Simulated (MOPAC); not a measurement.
# C3H4F2GeO (SMILES C#[C][Ge]([F])([F])[O]C) at PM6-D3H4

Aim: the adiabatic ionisation energy of C3H4F2GeO at PM6-D3H4, from 2 runs. 

Program for the calculation: MOPAC 23.2.5.

1 further run of the same task is left out (set aside as unsound or not needed).

### Step 1. The molecule

The species is C3H4F2GeO (11 atoms), meant as a singlet with charge 0. As SMILES, `C#[C][Ge]([F])([F])[O]C`. All atoms were displaced at random from a relaxed shape. The run starts from this shape.

Bond lengths: C1–C2 1.194 Å, C2–Ge3 1.862 Å, Ge3–F4 1.720 Å, Ge3–F5 1.731 Å, Ge3–O6 1.735 Å, O6–C7 1.443 Å, C1–H8 1.083 Å, C7–H9 1.080 Å, C7–H10 1.098 Å, C7–H11 1.090 Å. Some angles: C1–C2–Ge3 177.9°, C2–Ge3–F4 111.0°, C2–Ge3–F5 111.2°, C2–Ge3–O6 111.5°, F4–Ge3–F5 103.5°, F4–Ge3–O6 110.4°, F5–Ge3–O6 108.9°, Ge3–O6–C7 120.2°, C2–C1–H8 176.4°, O6–C7–H9 112.9°.

### Step 2. A structure relaxation at PM6-D3H4

The input, input.mop:

```
PM6-D3H4 DISP MULLIK CYCLES=300 BONDS GNORM=0.01 AUX(PRECISION=9) THREADS=1
PM6-D3H4 optimise
C#[C][Ge]([F])([F])[O]C
C     -3.228369 +1     0.355327 +1     0.663840 +1
C     -2.043986 +1     0.454671 +1     0.545557 +1
Ge    -0.190556 +1     0.553067 +1     0.399664 +1
F      0.295274 +1     2.061923 +1    -0.268589 +1
F      0.562981 +1     0.539914 +1     1.958364 +1
O      0.444457 +1    -0.757041 +1    -0.543181 +1
C      1.859875 +1    -0.840547 +1    -0.808870 +1
H     -4.308635 +1     0.325076 +1     0.738164 +1
H      2.239399 +1     0.022650 +1    -1.336321 +1
H      2.009834 +1    -1.731151 +1    -1.432915 +1
H      2.400382 +1    -1.007151 +1     0.123106 +1
```

Command:

```console
$ mopac input.mop
```

input.out:

```text
MOPAC v23.2.5
PM6-D3H4 CALCULATION RESULTS

 *  PM6-D3H4   - CORRECT DISPERSION AND HYDROGEN BOND TERMS USING THE D3H4 METHOD
 *  THREADS=1  - MULTI-THREADING NOT USED
 *  CYCLES=    - DO A MAXIMUM OF 300 STEPS
 *  GNORM      - EXIT WHEN GRADIENT NORM DROPS BELOW 0.010
 *  AUX        - OUTPUT AUXILIARY INFORMATION
 *  DISP       - PRINT DISPERSION AND HYDROGEN BOND ENERGIES
 *  BONDS      - FINAL BOND-ORDER MATRIX TO BE PRINTED
 *  MULLIK     - THE MULLIKEN ANALYSIS TO BE PERFORMED
PM6-D3H4 DISP MULLIK CYCLES=300 BONDS GNORM=0.01 AUX(PRECISION=9) THREADS=1
 PM6-D3H4 optimise
 C#[C][Ge]([F])([F])[O]C
   ATOM   CHEMICAL          X               Y               Z
  NUMBER   SYMBOL      (ANGSTROMS)     (ANGSTROMS)     (ANGSTROMS)

     1       C         -3.22836900  *   0.35532700  *   0.66384000  *
     2       C         -2.04398600  *   0.45467100  *   0.54555700  *
     3      Ge         -0.19055600  *   0.55306700  *   0.39966400  *
     4       F          0.29527400  *   2.06192300  *  -0.26858900  *
     5       F          0.56298100  *   0.53991400  *   1.95836400  *
     6       O          0.44445700  *  -0.75704100  *  -0.54318100  *
     7       C          1.85987500  *  -0.84054700  *  -0.80887000  *
     8       H         -4.30863500  *   0.32507600  *   0.73816400  *
     9       H          2.23939900  *   0.02265000  *  -1.33632100  *
    10       H          2.00983400  *  -1.73115100  *  -1.43291500  *
    11       H          2.40038200  *  -1.00715100  *   0.12310600  *

          CARTESIAN COORDINATES

    NO.       ATOM           X           Y           Z

     1         C         -3.2284      0.3553      0.6638
     2         C         -2.0440      0.4547      0.5456
     3        Ge         -0.1906      0.5531      0.3997
     4         F          0.2953      2.0619     -0.2686
     5         F          0.5630      0.5399      1.9584
     6         O          0.4445     -0.7570     -0.5432
     7         C          1.8599     -0.8405     -0.8089
     8         H         -4.3086      0.3251      0.7382
     9         H          2.2394      0.0226     -1.3363
    10         H          2.0098     -1.7312     -1.4329
    11         H          2.4004     -1.0072      0.1231

           Empirical Formula: C3 H4 O Ge F2  =    11 atoms

      MOLECULAR POINT GROUP   :   Cs

      RHF CALCULATION, NO. OF DOUBLY OCCUPIED LEVELS = 20

          Geometry optimization using EF

          DIAGONAL MATRIX USED AS START HESSIAN

 CYCLE:     1 TIME:   0.008 TIME LEFT:  2.00D  GRAD.:    98.636 HEAT: -136.7070
 CYCLE:     2 TIME:   0.008 TIME LEFT:  2.00D  GRAD.:    36.323 HEAT: -138.8058
 CYCLE:     3 TIME:   0.008 TIME LEFT:  2.00D  GRAD.:    26.747 HEAT: -139.3956
 CYCLE:     4 TIME:   0.008 TIME LEFT:  2.00D  GRAD.:    30.211 HEAT: -140.0919
 CYCLE:     5 TIME:   0.008 TIME LEFT:  2.00D  GRAD.:    29.107 HEAT: -140.6537
 CYCLE:     6 TIME:   0.000 TIME LEFT:  2.00D  GRAD.:    35.760 HEAT: -140.6805
 CYCLE:     7 TIME:   0.000 TIME LEFT:  2.00D  GRAD.:     8.201 HEAT: -140.9372
 CYCLE:     8 TIME:   0.008 TIME LEFT:  2.00D  GRAD.:     8.772 HEAT: -140.9842
 CYCLE:     9 TIME:   0.000 TIME LEFT:  2.00D  GRAD.:     7.250 HEAT: -141.0235
 CYCLE:    10 TIME:   0.008 TIME LEFT:  2.00D  GRAD.:     7.851 HEAT: -141.0479
 CYCLE:    11 TIME:   0.000 TIME LEFT:  2.00D  GRAD.:     4.915 HEAT: -141.0680
 CYCLE:    12 TIME:   0.008 TIME LEFT:  2.00D  GRAD.:     2.614 HEAT: -141.0787
 CYCLE:    13 TIME:   0.000 TIME LEFT:  2.00D  GRAD.:     1.860 HEAT: -141.0835
 CYCLE:    14 TIME:   0.000 TIME LEFT:  2.00D  GRAD.:     1.141 HEAT: -141.0872
 CYCLE:    15 TIME:   0.008 TIME LEFT:  2.00D  GRAD.:     1.088 HEAT: -141.0898
 CYCLE:    16 TIME:   0.000 TIME LEFT:  2.00D  GRAD.:     1.090 HEAT: -141.0915
 CYCLE:    17 TIME:   0.008 TIME LEFT:  2.00D  GRAD.:     1.097 HEAT: -141.0942
 CYCLE:    18 TIME:   0.000 TIME LEFT:  2.00D  GRAD.:     1.036 HEAT: -141.0968
 CYCLE:    19 TIME:   0.000 TIME LEFT:  2.00D  GRAD.:     0.929 HEAT: -141.0989
 CYCLE:    20 TIME:   0.008 TIME LEFT:  2.00D  GRAD.:     0.965 HEAT: -141.1011
 CYCLE:    21 TIME:   0.000 TIME LEFT:  2.00D  GRAD.:     1.048 HEAT: -141.1033
 CYCLE:    22 TIME:   0.008 TIME LEFT:  2.00D  GRAD.:     0.891 HEAT: -141.1050
 CYCLE:    23 TIME:   0.000 TIME LEFT:  2.00D  GRAD.:     0.634 HEAT: -141.1063
 CYCLE:    24 TIME:   0.000 TIME LEFT:  2.00D  GRAD.:     0.548 HEAT: -141.1069
 CYCLE:    25 TIME:   0.008 TIME LEFT:  2.00D  GRAD.:     0.687 HEAT: -141.1080
 CYCLE:    26 TIME:   0.000 TIME LEFT:  2.00D  GRAD.:     0.560 HEAT: -141.1085
 CYCLE:    27 TIME:   0.008 TIME LEFT:  2.00D  GRAD.:     0.835 HEAT: -141.1106
 CYCLE:    28 TIME:   0.000 TIME LEFT:  2.00D  GRAD.:     0.675 HEAT: -141.1114
 CYCLE:    29 TIME:   0.008 TIME LEFT:  2.00D  GRAD.:     0.463 HEAT: -141.1130
 CYCLE:    30 TIME:   0.000 TIME LEFT:  2.00D  GRAD.:     0.303 HEAT: -141.1134
 CYCLE:    31 TIME:   0.000 TIME LEFT:  2.00D  GRAD.:     0.289 HEAT: -141.1136
 CYCLE:    32 TIME:   0.008 TIME LEFT:  2.00D  GRAD.:     0.225 HEAT: -141.1137
 CYCLE:    33 TIME:   0.000 TIME LEFT:  2.00D  GRAD.:     0.262 HEAT: -141.1138
 CYCLE:    34 TIME:   0.000 TIME LEFT:  2.00D  GRAD.:     0.134 HEAT: -141.1140
 CYCLE:    35 TIME:   0.008 TIME LEFT:  2.00D  GRAD.:     0.088 HEAT: -141.1140
 CYCLE:    36 TIME:   0.000 TIME LEFT:  2.00D  GRAD.:     0.065 HEAT: -141.1140
 CYCLE:    37 TIME:   0.008 TIME LEFT:  2.00D  GRAD.:     0.079 HEAT: -141.1140
 CYCLE:    38 TIME:   0.000 TIME LEFT:  2.00D  GRAD.:     0.042 HEAT: -141.1140
 CYCLE:    39 TIME:   0.000 TIME LEFT:  2.00D  GRAD.:     0.039 HEAT: -141.1140
 CYCLE:    40 TIME:   0.008 TIME LEFT:  2.00D  GRAD.:     0.035 HEAT: -141.1141
 CYCLE:    41 TIME:   0.000 TIME LEFT:  2.00D  GRAD.:     0.108 HEAT: -141.1141
 CYCLE:    42 TIME:   0.008 TIME LEFT:  2.00D  GRAD.:     0.173 HEAT: -141.1139
 CYCLE:    43 TIME:   0.000 TIME LEFT:  2.00D  GRAD.:     0.076 HEAT: -141.1141
 CYCLE:    44 TIME:   0.000 TIME LEFT:  2.00D  GRAD.:     0.459 HEAT: -141.1118
 CYCLE:    45 TIME:   0.008 TIME LEFT:  2.00D  GRAD.:     0.075 HEAT: -141.1141
 CYCLE:    46 TIME:   0.000 TIME LEFT:  2.00D  GRAD.:     0.152 HEAT: -141.1139
 CYCLE:    47 TIME:   0.008 TIME LEFT:  2.00D  GRAD.:     0.085 HEAT: -141.1140
 CYCLE:    48 TIME:   0.000 TIME LEFT:  2.00D  GRAD.:     0.045 HEAT: -141.1141
 CYCLE:    49 TIME:   0.000 TIME LEFT:  2.00D  GRAD.:     0.024 HEAT: -141.1141
 CYCLE:    50 TIME:   0.008 TIME LEFT:  2.00D  GRAD.:     0.032 HEAT: -141.1141
 CYCLE:    51 TIME:   0.000 TIME LEFT:  2.00D  GRAD.:     0.050 HEAT: -141.1141
 CYCLE:    52 TIME:   0.008 TIME LEFT:  2.00D  GRAD.:     0.982 HEAT: -141.1117
 CYCLE:    53 TIME:   0.000 TIME LEFT:  2.00D  GRAD.:     0.027 HEAT: -141.1141
 CYCLE:    54 TIME:   0.000 TIME LEFT:  2.00D  GRAD.:     0.033 HEAT: -141.1141
 CYCLE:    55 TIME:   0.008 TIME LEFT:  2.00D  GRAD.:     0.031 HEAT: -141.1141
 CYCLE:    56 TIME:   0.000 TIME LEFT:  2.00D  GRAD.:     0.030 HEAT: -141.1141
 CYCLE:    57 TIME:   0.008 TIME LEFT:  2.00D  GRAD.:     0.022 HEAT: -141.1141
 CYCLE:    58 TIME:   0.000 TIME LEFT:  2.00D  GRAD.:     0.201 HEAT: -141.1140
 CYCLE:    59 TIME:   0.000 TIME LEFT:  2.00D  GRAD.:     0.027 HEAT: -141.1141
 CYCLE:    60 TIME:   0.008 TIME LEFT:  2.00D  GRAD.:     0.023 HEAT: -141.1141
 CYCLE:    61 TIME:   0.000 TIME LEFT:  2.00D  GRAD.:     0.036 HEAT: -141.1141
 CYCLE:    62 TIME:   0.000 TIME LEFT:  2.00D  GRAD.:     0.019 HEAT: -141.1141
 CYCLE:    63 TIME:   0.008 TIME LEFT:  2.00D  GRAD.:     0.017 HEAT: -141.1141
 CYCLE:    64 TIME:   0.000 TIME LEFT:  2.00D  GRAD.:     0.017 HEAT: -141.1141

 HEAT OF FORMATION IS ESSENTIALLY STATIONARY

 -------------------------------------------------------------------------------
 PM6-D3H4 DISP MULLIK CYCLES=300 BONDS GNORM=0.01 AUX(PRECISION=9) THREADS=1
 PM6-D3H4 optimise
 C#[C][Ge]([F])([F])[O]C

     GEOMETRY OPTIMISED USING EIGENVECTOR FOLLOWING (EF).
     SCF FIELD WAS ACHIEVED

                              PM6-D3H4 CALCULATION

          FINAL HEAT OF FORMATION =       -141.11410 KCAL/MOL =    -590.42139 KJ/MOL

          TOTAL ENERGY            =     -40053.01457 KCAL/MOL = ELECTRONIC ENERGY + CORE-CORE REPULSION
          ENERGY OF ATOMS         =      39896.55949 KCAL/MOL
                              SUM =       -156.45508 KCAL/MOL
          DISPERSION ENERGY       =         -0.88279 KCAL/MOL
          H - H CORRECTION ENERGY =          4.22377 KCAL/MOL
                              SUM =       -153.11410 KCAL/MOL = FINAL HEAT OF FORMATION

     *    WARNING - An energy term is incorrect or missing!

     *    FINAL HEAT OF FORMATION     =   -141.11410 KCAL/MOL
     *    SUM OF CONTRIBUTIONS TO HoF =   -153.11410 KCAL/MOL
     *                     DIFFERENCE =     12.00000 KCAL/MOL

          TOTAL ENERGY            =      -1736.86310 EV
          ELECTRONIC ENERGY       =      -5133.58891 EV
          CORE-CORE REPULSION     =       3396.72581 EV
          COSMO AREA              =        147.61 SQUARE ANGSTROMS
          COSMO VOLUME            =        136.74 CUBIC ANGSTROMS

          GRADIENT NORM           =          0.01749          =       0.00527 PER ATOM
          IONIZATION POTENTIAL    =         10.995228 EV
          HOMO LUMO ENERGIES (EV) =        -10.995  0.022
          NO. OF FILLED LEVELS    =         20
          MOLECULAR WEIGHT        =        166.6508         POINT GROUP:  Cs

          MOLECULAR DIMENSIONS (Angstroms)

            Atom       Atom       Distance
            H    10    H     8     6.80751
            H    10    F     5     3.12201
            H    11    F     4     2.59052

          SCF CALCULATIONS        =         70

          WALL-CLOCK TIME         =      0.227 SECONDS
          COMPUTATION TIME        =      0.231 SECONDS

   ATOM   CHEMICAL          X               Y               Z
  NUMBER   SYMBOL      (ANGSTROMS)     (ANGSTROMS)     (ANGSTROMS)

     1       C         -3.21105614  *   0.35412851  *   0.63904014  *
     2       C         -2.01409999  *   0.44200952  *   0.55313034  *
     3      Ge         -0.22858498  *   0.57397619  *   0.42604424  *
     4       F          0.30242558  *   2.03645654  *  -0.29173811  *
     5       F          0.57339893  *   0.51254713  *   1.93902417  *
     6       O          0.47753376  *  -0.69883142  *  -0.52948535  *
     7       C          1.86330762  *  -0.85509902  *  -0.80687652  *
     8       H         -4.24377767  *   0.27853322  *   0.71318195  *
     9       H          2.22906456  *   0.03079426  *  -1.37168454  *
    10       H          1.87943100  *  -1.77638860  *  -1.43758992  *
    11       H          2.41614702  *  -1.00541925  *   0.14673925  *

                             CARTESIAN COORDINATES

   1    C       -3.211056143     0.354128509     0.639040138
   2    C       -2.014099995     0.442009521     0.553130343
   3   Ge       -0.228584976     0.573976192     0.426044240
   4    F        0.302425582     2.036456539    -0.291738107
   5    F        0.573398934     0.512547131     1.939024172
   6    O        0.477533762    -0.698831417    -0.529485355
   7    C        1.863307619    -0.855099016    -0.806876519
   8    H       -4.243777670     0.278533225     0.713181945
   9    H        2.229064563     0.030794263    -1.371684544
  10    H        1.879431001    -1.776388597    -1.437589923
  11    H        2.416147022    -1.005419247     0.146739251

           Empirical Formula: C3 H4 O Ge F2  =    11 atoms

      MOLECULAR POINT GROUP   :   Cs

                  EIGENVALUES
 -38.61585 -38.42839 -28.94416 -27.05691 -24.29840 -20.84187 -18.52012 -16.36467
 -15.85242 -15.83317 -14.90738 -14.90047 -14.60475 -14.59391 -13.70327 -13.45571
 -12.31270 -12.23253 -11.46262 -10.99523   0.02229   0.42269   0.48803   1.70987
   1.94634   2.05779   3.59806   5.03326   5.31368   5.34744   5.64657   6.35987

              NET ATOMIC CHARGES AND DIPOLE CONTRIBUTIONS

  ATOM NO.   TYPE          CHARGE      No. of ELECS.   s-Pop       p-Pop
    1          C          -0.041176        4.0412     1.15893     2.88225
    2          C          -0.375382        4.3754     1.18834     3.18705
    3         Ge           1.585645        2.4144     0.98175     1.43260
    4          F          -0.497317        7.4973     1.96212     5.53520
    5          F          -0.497287        7.4973     1.96212     5.53516
    6          O          -0.663018        6.6630     1.77097     4.89205
    7          C          -0.114814        4.1148     1.10291     3.01190
    8          H           0.190012        0.8100     0.80999
    9          H           0.132257        0.8677     0.86774
   10          H           0.148828        0.8512     0.85117
   11          H           0.132252        0.8677     0.86775
 DIPOLE           X         Y         Z       TOTAL
 POINT-CHG.    -1.694    -1.522    -0.837     2.426
 HYBRID        -0.273     0.142     0.130     0.334
 SUM           -1.967    -1.380    -0.707     2.504

          ATOMIC ORBITAL ELECTRON POPULATIONS

     Atom    s        px        py        pz
    1  C   1.15893   1.02140   0.93052   0.93033
    2  C   1.18834   1.07539   1.05572   1.05594
    3 Ge   0.98175   0.56186   0.43449   0.43625
    4  F   1.96212   1.94199   1.69306   1.90015
    5  F   1.96212   1.89508   1.97005   1.67004
    6  O   1.77097   1.37600   1.71335   1.80270
    7  C   1.10291   0.77010   1.12845   1.11334
    8  H   0.80999
    9  H   0.86774
   10  H   0.85117
   11  H   0.86775

          BONDING CONTRIBUTION OF EACH M.O.

  0.1912  0.1753  1.3470  1.8784  1.5473  1.6999  1.7387  1.5302  1.2665  1.2778
  0.8246  0.5385  0.3465  0.0722  0.9396  1.1801  1.9565  1.9188  1.1441  0.7277
 -2.3079 -1.7839 -1.8133 -1.6209 -1.5402 -1.6158 -1.7850 -1.9750 -1.9704 -1.9770
 -1.9725 -1.9393

            (VALENCIES)   BOND ORDERS

     1  C     (3.944)     2  C 2.950     8  H 0.949     3 Ge 0.019

     2  C     (3.919)     1  C 2.950     3 Ge 0.883     5  F 0.027     4  F 0.027     6  O 0.016     7  C 0.011

     3 Ge     (3.164)     2  C 0.883     6  O 0.852     4  F 0.688     5  F 0.688     1  C 0.019    10  H 0.012
                          7  C 0.011

     4  F     (0.807)     3 Ge 0.688     6  O 0.049     5  F 0.032     2  C 0.027

     5  F     (0.807)     3 Ge 0.688     6  O 0.049     4  F 0.032     2  C 0.027

     6  O     (1.909)     7  C 0.914     3 Ge 0.852     4  F 0.049     5  F 0.049     2  C 0.016

     7  C     (3.845)     9  H 0.971    11  H 0.971    10  H 0.963     6  O 0.914     3 Ge 0.011     2  C 0.011

     8  H     (0.964)     1  C 0.949

     9  H     (0.983)     7  C 0.971

    10  H     (0.978)     7  C 0.963     3 Ge 0.012

    11  H     (0.983)     7  C 0.971

           MULLIKEN POPULATION ANALYSIS

        MULLIKEN POPULATIONS AND CHARGES

      NO.  ATOM   POPULATION      CHARGE
        1    C     4.082470     -0.082470
        2    C     4.473684     -0.473684
        3   Ge     2.261631      1.738369
        4    F     7.513342     -0.513342
        5    F     7.513310     -0.513310
        6    O     6.711390     -0.711390
        7    C     4.222677     -0.222677
        8    H     0.756635      0.243365
        9    H     0.827915      0.172085
       10    H     0.809022      0.190978
       11    H     0.827924      0.172076

 *                    *
 * JOB ENDED NORMALLY *
 *                    *

 TOTAL JOB TIME:             0.23 SECONDS

 == MOPAC DONE ==
```

It took 0.27 s on 1 thread of Arm Neoverse N1, shared host.

The path in brief:

| step | energy from the first frame kept (eV) | largest force (eV/Å) |
| --- | --- | --- |
| 0 | 0.0000 | 2.3099 |
| 3 | -0.1468 | 0.7112 |
| 6 | -0.1834 | 0.1597 |
| 9 | -0.1882 | 0.2269 |
| 12 | -0.1898 | 0.0517 |
| 15 | -0.1901 | 0.0246 |
| 18 | -0.1905 | 0.0221 |
| 21 | -0.1907 | 0.0181 |
| 24 | -0.1908 | 0.0143 |
| 27 | -0.1910 | 0.0170 |
| 30 | -0.1911 | 0.0047 |
| 33 | -0.1911 | 0.0025 |
| 36 | -0.1911 | 0.0017 |
| 39 | -0.1911 | 0.0007 |
| 42 | -0.1911 | 0.0015 |
| 45 | -0.1911 | 0.0032 |
| 48 | -0.1911 | 0.0005 |
| 51 | -0.1910 | 0.0212 |
| 54 | -0.1911 | 0.0006 |
| 57 | -0.1911 | 0.0041 |
| 60 | -0.1911 | 0.0010 |
| 63 | -0.1911 | 0.0004 |

After the run. Bond lengths: C1–C2 1.203 Å, C2–Ge3 1.795 Å, Ge3–F4 1.713 Å, Ge3–F5 1.713 Å, Ge3–O6 1.741 Å, O6–C7 1.422 Å, C1–H8 1.038 Å, C7–H9 1.112 Å, C7–H10 1.117 Å, C7–H11 1.112 Å. Some angles: C1–C2–Ge3 180.0°, C2–Ge3–F4 113.6°, C2–Ge3–F5 113.6°, C2–Ge3–O6 112.9°, F4–Ge3–F5 104.8°, F4–Ge3–O6 105.6°, F5–Ge3–O6 105.6°, Ge3–O6–C7 125.6°, C2–C1–H8 180.0°, O6–C7–H9 109.4°.

(Part 1 of 2 ends here.)
